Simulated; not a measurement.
# An O vacancy in perovskite BaTiO3, 39 atoms, charge +2, part 3 of 4

PAW.

## Step 4: Nudged elastic band for the jump

File in.yaml:

```yaml
crystal:
  lattice:
    - [7.940420, 0.000000, 0.000000]
    - [0.000000, 7.940420, 0.000000]
    - [0.000000, 0.000000, 7.940420]
  atoms:
    - { symbol: Ba, position: [0.997366, 0.997382, 0.002959] }
    - { symbol: Ba, position: [0.994938, 0.994948, 0.502123] }
    - { symbol: Ba, position: [0.998202, 0.508343, 0.002462] }
    - { symbol: Ba, position: [0.995938, 0.509078, 0.502180] }
    - { symbol: Ba, position: [0.508330, 0.998215, 0.002463] }
    - { symbol: Ba, position: [0.509065, 0.995946, 0.502181] }
    - { symbol: Ba, position: [0.507836, 0.507844, 0.002143] }
    - { symbol: Ba, position: [0.506769, 0.506777, 0.502920] }
    - { symbol: Ti, position: [0.255244, 0.255253, 0.229796] }
    - { symbol: Ti, position: [0.255537, 0.255551, 0.771219] }
    - { symbol: Ti, position: [0.257037, 0.758949, 0.262417] }
    - { symbol: Ti, position: [0.257228, 0.760515, 0.756861] }
    - { symbol: Ti, position: [0.758943, 0.257048, 0.262424] }
    - { symbol: Ti, position: [0.760503, 0.257237, 0.756861] }
    - { symbol: Ti, position: [0.757501, 0.757515, 0.254574] }
    - { symbol: Ti, position: [0.757702, 0.757713, 0.756445] }
    - { symbol: O, position: [0.250549, 0.250554, 0.000145] }
    - { symbol: O, position: [0.246517, 0.749285, 0.992847] }
    - { symbol: O, position: [0.247006, 0.748769, 0.495144] }
    - { symbol: O, position: [0.749268, 0.246535, 0.992843] }
    - { symbol: O, position: [0.748754, 0.247009, 0.495146] }
    - { symbol: O, position: [0.747382, 0.747386, 0.996335] }
    - { symbol: O, position: [0.747425, 0.747437, 0.495320] }
    - { symbol: O, position: [0.003154, 0.246599, 0.259927] }
    - { symbol: O, position: [0.001981, 0.245791, 0.738439] }
    - { symbol: O, position: [0.995056, 0.747711, 0.246863] }
    - { symbol: O, position: [0.994439, 0.747641, 0.748422] }
    - { symbol: O, position: [0.487754, 0.246320, 0.260818] }
    - { symbol: O, position: [0.486342, 0.245349, 0.735913] }
    - { symbol: O, position: [0.492736, 0.747662, 0.246626] }
    - { symbol: O, position: [0.493119, 0.747679, 0.748446] }
    - { symbol: O, position: [0.246583, 0.003163, 0.259919] }
    - { symbol: O, position: [0.245786, 0.001986, 0.738437] }
    - { symbol: O, position: [0.246307, 0.487769, 0.260808] }
    - { symbol: O, position: [0.245337, 0.486353, 0.735917] }
    - { symbol: O, position: [0.747698, 0.995066, 0.246859] }
    - { symbol: O, position: [0.747629, 0.994451, 0.748426] }
    - { symbol: O, position: [0.747647, 0.492744, 0.246632] }
    - { symbol: O, position: [0.747669, 0.493126, 0.748435] }
  symmetry: { detect: false }
kpoints:
  mp_grid: { grid: [1, 1, 1], shift: [0.25, 0.25, 0.25] }
hamiltonian:
  xc: pbesol
total_charge: 2
scf:
  occupations: { method: fermi_dirac, width: 0.01 }
neb:
  images: 5
  f_tol: 0.06
  max_iterations: 90
  relax_end_points: true
  final_atoms:
    - { symbol: Ba, position: [0.997366, 0.997382, 0.002959] }
    - { symbol: Ba, position: [0.994938, 0.994948, 0.502123] }
    - { symbol: Ba, position: [0.998202, 0.508343, 0.002462] }
    - { symbol: Ba, position: [0.995938, 0.509078, 0.502180] }
    - { symbol: Ba, position: [0.508330, 0.998215, 0.002463] }
    - { symbol: Ba, position: [0.509065, 0.995946, 0.502181] }
    - { symbol: Ba, position: [0.507836, 0.507844, 0.002143] }
    - { symbol: Ba, position: [0.506769, 0.506777, 0.502920] }
    - { symbol: Ti, position: [0.255244, 0.255253, 0.229796] }
    - { symbol: Ti, position: [0.255537, 0.255551, 0.771219] }
    - { symbol: Ti, position: [0.257037, 0.758949, 0.262417] }
    - { symbol: Ti, position: [0.257228, 0.760515, 0.756861] }
    - { symbol: Ti, position: [0.758943, 0.257048, 0.262424] }
    - { symbol: Ti, position: [0.760503, 0.257237, 0.756861] }
    - { symbol: Ti, position: [0.757501, 0.757515, 0.254574] }
    - { symbol: Ti, position: [0.757702, 0.757713, 0.756445] }
    - { symbol: O, position: [0.250549, 0.250554, 0.000145] }
    - { symbol: O, position: [0.246517, 0.749285, 0.992847] }
    - { symbol: O, position: [0.247006, 0.748769, 0.495144] }
    - { symbol: O, position: [0.749268, 0.246535, 0.992843] }
    - { symbol: O, position: [0.748754, 0.247009, 0.495146] }
    - { symbol: O, position: [0.747382, 0.747386, 0.996335] }
    - { symbol: O, position: [0.747425, 0.747437, 0.495320] }
    - { symbol: O, position: [0.003154, 0.246599, 0.259927] }
    - { symbol: O, position: [0.001981, 0.245791, 0.738439] }
    - { symbol: O, position: [0.995056, 0.747711, 0.246863] }
    - { symbol: O, position: [0.994439, 0.747641, 0.748422] }
    - { symbol: O, position: [0.487754, 0.246320, 0.260818] }
    - { symbol: O, position: [0.250000, 0.250000, 0.500000] }
    - { symbol: O, position: [0.492736, 0.747662, 0.246626] }
    - { symbol: O, position: [0.493119, 0.747679, 0.748446] }
    - { symbol: O, position: [0.246583, 0.003163, 0.259919] }
    - { symbol: O, position: [0.245786, 0.001986, 0.738437] }
    - { symbol: O, position: [0.246307, 0.487769, 0.260808] }
    - { symbol: O, position: [0.245337, 0.486353, 0.735917] }
    - { symbol: O, position: [0.747698, 0.995066, 0.246859] }
    - { symbol: O, position: [0.747629, 0.994451, 0.748426] }
    - { symbol: O, position: [0.747647, 0.492744, 0.246632] }
    - { symbol: O, position: [0.747669, 0.493126, 0.748435] }
```

The run is started by

```
$ dft run in.yaml --threads 2 --pin off --max-ram 30400MiB --runs-dir r --events-out ev --progress --plain --backend cuda --devices 0, --max-vram 18GiB
```

The log of the run:

```text
Pseudopotentials: kind: paw
Functional definition: PBEsol
  exchange = pbesol_x
  correlation = pbesol_c
parallel-image band execution: 2 concurrent image workers
NEB image 0
Crystal: 39 atoms, lattice volume = 500.646 Å³
Basis set: ecut = 420 eV, 9795 PW (Γ), exchange–correlation on 108×108×108 points (8 copies of the dense FFT grid, shifted against one another)
Bands: 195, of which v1, the nominal top of the filled ones, is band 156 counted from 1 (155 counted from 0)
Symmetry: 1 space group operations
k-points: 1
Non-local potential: Ba, projectors of the file, l = 0: 3, l = 1: 2, l = 2: 2, l = 3: 2
Non-local potential: Ti, projectors of the file, l = 0: 3, l = 1: 2, l = 2: 3, l = 3: 1
Non-local potential: O, projectors of the file, l = 0: 2, l = 1: 2, l = 2: 1
PAW form: soft (Blöchl's): semilocal exchange-correlation on the pseudo side does not see the compensation charge
PAW frozen core: Ba, regenerated for the run's functional, and the local potential with it (the file was generated under x = pbe(κ = 0.804, μ = 0.2195149727645171), c = pbe(β = 0.06672455060314922))
PAW frozen core: Ti, regenerated for the run's functional, and the local potential with it (the file was generated under x = pbe(κ = 0.804, μ = 0.2195149727645171), c = pbe(β = 0.06672455060314922))
PAW frozen core: O, regenerated for the run's functional, and the local potential with it (the file was generated under x = pbe(κ = 0.804, μ = 0.2195149727645171), c = pbe(β = 0.06672455060314922))
PAW one-centre angular grid: Ba, 194 points (default); XC on 64 Gauss nodes
PAW one-centre angular grid: Ti, 590 points (default); XC on 64 Gauss nodes
PAW one-centre angular grid: O, 110 points (default); XC on 64 Gauss nodes
Initial density: superposition of atomic densities (neutral atoms scaled as one to the charged cell's electrons: chi_scale 0, normalization atom), corrected by the library's trained network
Initial wavefunctions: pseudopotential atomic-orbital guess
Functional: x = pbesol(κ = 0.804, μ = 0.12345679012345678), c = pbesol(β = 0.046)
SCF iter   1: F=—  HF=-79681.736222 eV  |F-HF|=—  |Δ(HF+E_count)|=         —  Δρ=1.38e-2  dr2=1.41e0  ethr=1.77e-3  ⟨swp⟩=6.0  Hψ=808  notcnv=0  defer=4
preconditioner: auto → Resta (q_TF=auto, 2.522 Å⁻¹)  ε∞=5.9  [insulator: Δε(μ)=2.432 eV  Ē_g=11.775 eV  σ=0.010 eV  W_gap=1.00  n_scr=146 (ndim 8)  ℏωp=26.1 eV  f_vac=0.000  D(μ)=0.00/eV (n_scr^D=0)  ε∞_Penn≈5.9]
SCF iter   2: F=—  HF=-79681.571258 eV  |F-HF|=—  |Δ(HF+E_count)|=   1.65e-1  Δρ=6.49e-3  dr2=4.08e-1  ethr=4.53e-4  ⟨swp⟩=2.0  Hψ=232  notcnv=0  defer=32
[... 5 lines of SCF cycles left out ...]
SCF iter   8: F=—  HF=-79681.503492 eV  |F-HF|=—  |Δ(HF+E_count)|=   1.07e-7  Δρ=4.94e-6  dr2=1.02e-7  ethr=6.53e-10  ⟨swp⟩=2.0  Hψ=319  notcnv=0  defer=32
SCF iter   9: F=-79681.503492 eV  HF=-79681.503492 eV  |F-HF|=7.96e-9  |Δ(HF+E_count)|=   1.32e-9  Δρ=1.59e-6  dr2=1.14e-8  ethr=3.21e-11  ⟨swp⟩=5.0  Hψ=644  notcnv=0
SCF 1 converged in 9 iterations: F = -79681.503492 eV  dr2 = 1.14e-8
NSCF: frozen V_eff on 1 k-points
NEB image 6
[... 10 lines left out ...]
NSCF: frozen V_eff on 1 k-points
NEB end point (image 0): max|allowed force component| = 1.777e-2 eV/Å (the criterion of neb.relax_end_points is 1.200e-2)
NEB end point (image 6): max|allowed force component| = 5.530e0 eV/Å (the criterion of neb.relax_end_points is 1.200e-2)
NEB image 0, for its relaxation
[... 2 lines left out ...]
[... from here the SCF cycle lines were not kept, up to the last twenty ...]
[... 1 line left out ...]
NEB image 0, for its relaxation
[... 1 line left out ...]
NEB image 0, for its relaxation
NEB image 0, for its relaxation
NEB image 0, for its relaxation
NEB image 0, for its relaxation
NEB image 0, for its relaxation
NEB image 0, for its relaxation
NEB image 0, for its relaxation
NEB image 0, for its relaxation
NEB image 0, for its relaxation
NEB image 0, for its relaxation
NEB image 0, for its relaxation
NEB image 0, for its relaxation
NEB image 0, for its relaxation
NEB image 0, for its relaxation
NEB image 0, for its relaxation
NEB image 0, for its relaxation
NEB image 0, for its relaxation
NEB image 0, for its relaxation
NEB image 0, for its relaxation
NEB image 0, for its relaxation
NEB image 0, for its relaxation
NEB image 0, for its relaxation
NEB image 0, for its relaxation
NEB image 0, for its relaxation
NEB image 0, for its relaxation
NEB image 0, for its relaxation
NEB image 0, for its relaxation
NEB image 0, for its relaxation
NEB image 0, for its relaxation
NEB image 0, for its relaxation
NEB image 0, for its relaxation
NEB image 0, for its relaxation
NEB image 0, for its relaxation
NEB image 0, for its relaxation
NEB image 0, for its relaxation
NEB image 0, for its relaxation
NEB image 0, for its relaxation
NEB image 0, for its relaxation
NEB image 0, for its relaxation
NEB image 0, for its relaxation
NEB image 0, for its relaxation
NEB image 0, for its relaxation
NEB image 0, for its relaxation
NEB image 0, for its relaxation
NEB image 0, for its relaxation
NEB image 0, for its relaxation
NEB image 0, for its relaxation
NEB image 0, for its relaxation
NEB image 0, for its relaxation
NEB image 0, for its relaxation
NEB image 0, for its relaxation
NEB image 0, for its relaxation
NEB image 0, for its relaxation
NEB image 0, for its relaxation
NEB image 0, for its relaxation
NEB image 0, for its relaxation
NEB image 0, for its relaxation
NEB image 0, for its relaxation
NEB image 0, for its relaxation
NEB image 0, for its relaxation
NEB image 0, for its relaxation
NEB image 0, for its relaxation
NEB image 0, for its relaxation
NEB image 0, for its relaxation
NEB image 0, for its relaxation
NEB image 0, for its relaxation
NEB image 0, for its relaxation
NEB image 0, for its relaxation
NEB image 0, for its relaxation
NEB image 0, for its relaxation
NEB image 0, for its relaxation
NEB image 0, for its relaxation
NEB image 0, for its relaxation
NEB image 0, for its relaxation
NEB image 0, for its relaxation
NEB image 0, for its relaxation
NEB image 0, for its relaxation
NEB image 0, for its relaxation
NEB image 0, for its relaxation
NEB image 0, for its relaxation
NEB image 0, for its relaxation
NEB image 0, for its relaxation
NEB image 0, for its relaxation
NEB image 0, for its relaxation
NEB image 0, for its relaxation
NEB image 0, for its relaxation
NEB image 0, for its relaxation
NEB image 0, for its relaxation
NEB image 0, for its relaxation
NEB image 0
NSCF: frozen V_eff on 1 k-points
NEB end point (image 0): relaxed in 634 SCF iterations, 0.000063 eV lower, largest move of an atom 0.002 Å; its test for a saddle point was left open (budget_spent), so that it may be no minimum
NEB image 6, for its relaxation
[... 1 line left out ...]
NEB image 6, for its relaxation
[... 1 line left out ...]
NEB image 6, for its relaxation
[... 1 line left out ...]
NEB image 6, for its relaxation
[... 1 line left out ...]
NEB image 6, for its relaxation
[... 1 line left out ...]
NEB image 6, for its relaxation
[... 1 line left out ...]
NEB image 6
NSCF: frozen V_eff on 1 k-points
NEB end point (image 6): relaxed in 43 SCF iterations, 2.980756 eV lower, largest move of an atom 0.243 Å; not tested for a saddle point
NEB image 1
[... 1 line left out ...]
NEB image 2
[... 1 line left out ...]
NEB image 3
[... 1 line left out ...]
NEB image 4
[... 1 line left out ...]
NEB image 5
[... from here on, the SCF cycles and remarks between the steps are left out, and one step in 2 is shown ...]
NEB iter   1: max|band force component| = 7.252e0 eV/Å  barrier→ = 2.3921 eV  barrier← = 2.3921 eV  Δτ_max = 0.1992 Å  (70 SCF iters)
NEB iter   2: max|band force component| = 2.514e0 eV/Å  barrier→ = 1.9873 eV  barrier← = 1.9873 eV  Δτ_max = 0.1484 Å  (43 SCF iters)
NEB iter   4: max|band force component| = 8.180e-1 eV/Å  barrier→ = 0.7846 eV  barrier← = 0.7845 eV  Δτ_max = 0.0430 Å  (35 SCF iters)
NEB iter   6: max|band force component| = 3.037e-1 eV/Å  barrier→ = 0.7439 eV  barrier← = 0.7438 eV  CI = image 3  Δτ_max = 0.0265 Å  (30 SCF iters)
NEB iter   8: max|band force component| = 4.877e-2 eV/Å  barrier→ = 0.7393 eV  barrier← = 0.7392 eV  CI = image 3  CI's point: of a kind that is not told: the force calls were inconclusive, a negative curvature could not be distinguished from the path's own, the only one lies far off the path, or fixed occupations may fill a level only in part  Δτ_max = 0.0000 Å  (270 SCF iters)
SCF converged after 6 iterations
Free energy (F): -79680.764268 eV
Harris-Foulkes:  -79680.764268 eV  (|F-HF|=2.56e-9)
Internal energy: -79680.764268 eV  (E = F + TS)
E sigma→0 (E₀):  -79680.764268 eV
Fermi energy:    11.514632 eV
--- Per-component energies (eV) ---
  E_band       = -1118.893999
  E_kinetic    = 7564.396153
  E_local      = -16858.946705  (includes V_loc(G=0)·N_el)
  E_nonlocal   = 1608.137053
  E_hartree    = 6623.315855
  E_xc         = -3804.067561
  E_vxc        = -4234.346784  (∫ρ·V_xc dr)
  E_paw        = -52783.887160  (= ΣΔE_a)
  E_vpaw       = -2444.825446  (= ΣTr[D̂ρ^β])
  E_aug_tail   = 0.056310  (compensation charges beyond the density's cutoff)
  E_ewald      = -22032.906375
  E_core_change = 3.138161  (= ΣΔE_core)
  E_smearing   = -0.000000  (= −TS)
  E_closure    = 0.000000  (closes the sum)
  E_deformation_potential = 44.025887  (in the stress; not in F)
  Σ components = -79680.764268   (vs F -79680.764268, Δ=0.00e0)
--- Forces (eV/Å), atoms counted from 1 ---
  atom   1  Ba    -0.00183857     0.00954858     0.00909218
  atom   2  Ba    -0.00876789     0.01324507    -0.00115693
[... 3 atoms left out ...]
  atom   6  Ba     0.02085262    -0.00411319    -0.02774735
[... 1 atom left out ...]
  atom   8  Ba     0.01134103     0.00090585    -0.01394286
  atom   9  Ti    -0.00595926    -0.02428777     0.00540718
  atom  10  Ti     0.01433873     0.04281673    -0.00936704
  atom  11  Ti    -0.01237715    -0.02865806    -0.04597904
  atom  12  Ti    -0.00449820     0.04352880    -0.04888765
[... 2 atoms left out ...]
  atom  15  Ti     0.00639002    -0.00415848    -0.03400064
[... 2 atoms left out ...]
  atom  18  O      0.00414646    -0.00169765     0.03485053
  atom  19  O      0.01221630    -0.00108280     0.03340282
[... 8 atoms left out ...]
  atom  28  O      0.00549495     0.00488052    -0.00379543
  atom  29  O     -0.01121102    -0.00489819     0.01525571
[... 3 atoms left out ...]
  atom  33  O     -0.01140237    -0.03315480     0.00905549
[... 1 atom left out ...]
  atom  35  O     -0.01074487    -0.02531819     0.01122543
[... 4 atoms left out ...]
  max |Σ_I F_I| component: 1.84e-5 eV/Å
--- Band table (eV) ---
[... 1 line left out ...]
--- NEB band (7 images, 8 band iterations, 553 SCF iterations, 677 more in tests of the images' electronic states and relaxations of end points) ---
  forward barrier  = 0.739287 eV
  backward barrier = 0.739226 eV
  lagrangian_above_aufbau_ev (what the smearing adds, to first order; not taken off the barriers): saddle image -0.000000 eV, end points -0.000000 and -0.000000 eV
  climbing image's point = of a kind that is not told: the force calls were inconclusive, a negative curvature could not be distinguished from the path's own, the only one lies far off the path, or fixed occupations may fill a level only in part (lowest curvatures found: -1.73 and 2.42 eV/Å²)
  energies are F+E_penalty+E_count in eV, relative to image 0
  image     s (Å)  Δ vs image 0  max|band force component| (eV/Å)
      0    0.0000      0.000000                                 —
      1    0.4525      0.205968                          2.264e-2
      2    0.9048      0.572240                          3.890e-2
  *   3    1.3570      0.739287                          4.877e-2
      4    1.8459      0.551089                          4.764e-2
      5    2.3345      0.167701                          3.269e-2
      6    2.8229      0.000061                                 —
  climbing-image geometry (image 3):
  cell:  # Å, volume = 500.6456 Å³
    - [7.94042, 0.0, 0.0]
    - [0.0, 7.94042, 0.0]
    - [0.0, 0.0, 7.94042]
  atoms:
    - { symbol: Ba, position: [0.9984019433195909, 0.9965224414458786, 0.0064785103419377895] }
    - { symbol: Ba, position: [1.0005703840090308, 0.9931487191505282, 0.4995078877046187] }
[... 3 atoms left out ...]
    - { symbol: Ba, position: [0.505086739104727, 0.986952954999767, 0.4973605067108397] }
[... 1 atom left out ...]
    - { symbol: Ba, position: [0.5031403604200281, 0.5135746772402611, 0.498428702800202] }
    - { symbol: Ti, position: [0.2638601137626777, 0.2539900250504638, 0.22905279800782666] }
    - { symbol: Ti, position: [0.23568931925635733, 0.26211164851948837, 0.7647352960706219] }
[... 17 atoms left out ...]
    - { symbol: O, position: [0.49569232681067754, 0.24606906905128478, 0.2522628066700808] }
    - { symbol: O, position: [0.38904562724624775, 0.24775748868757386, 0.6100205649005442] }
[... 3 atoms left out ...]
    - { symbol: O, position: [0.2380397745100324, -0.005874995891018028, 0.7586376635888623] }
[... 1 atom left out ...]
    - { symbol: O, position: [0.23782615852302869, 0.49852479531137145, 0.7582998946635308] }
[... 4 atoms left out; the next input holds them all, rounded ...]
```

It took 3.9 min on 1 × NVIDIA H100 80GB HBM3 with 2 threads of AMD EPYC 7R13, shared host; peak host memory 1.5 GiB.

The converged band, image by image:

```tsv
image	path (Å)	energy (eV)	O29: x	y	z (Å)
0	0.00	0.000	3.862	1.948	5.844
1	0.45	0.206	3.656	1.957	5.512
2	0.90	0.572	3.390	1.963	5.172
3	1.36	0.739	3.089	1.967	4.844
4	1.85	0.551	2.735	1.970	4.521
5	2.33	0.168	2.362	1.969	4.242
6	2.82	0.000	2.062	1.959	4.001
```

At the highest image the nearest atoms to O29 are Ti10 at 1.73 Å, Ba6 at 2.44 Å, Ba8 at 2.46 Å, O35 at 2.61 Å, O33 at 2.62 Å.

The barrier read from these images is 0.74 eV, at the single k point (¼, ¼, ¼) in a cell of 39 atoms; the order of the top was left open.

[end of part 3 of 4]
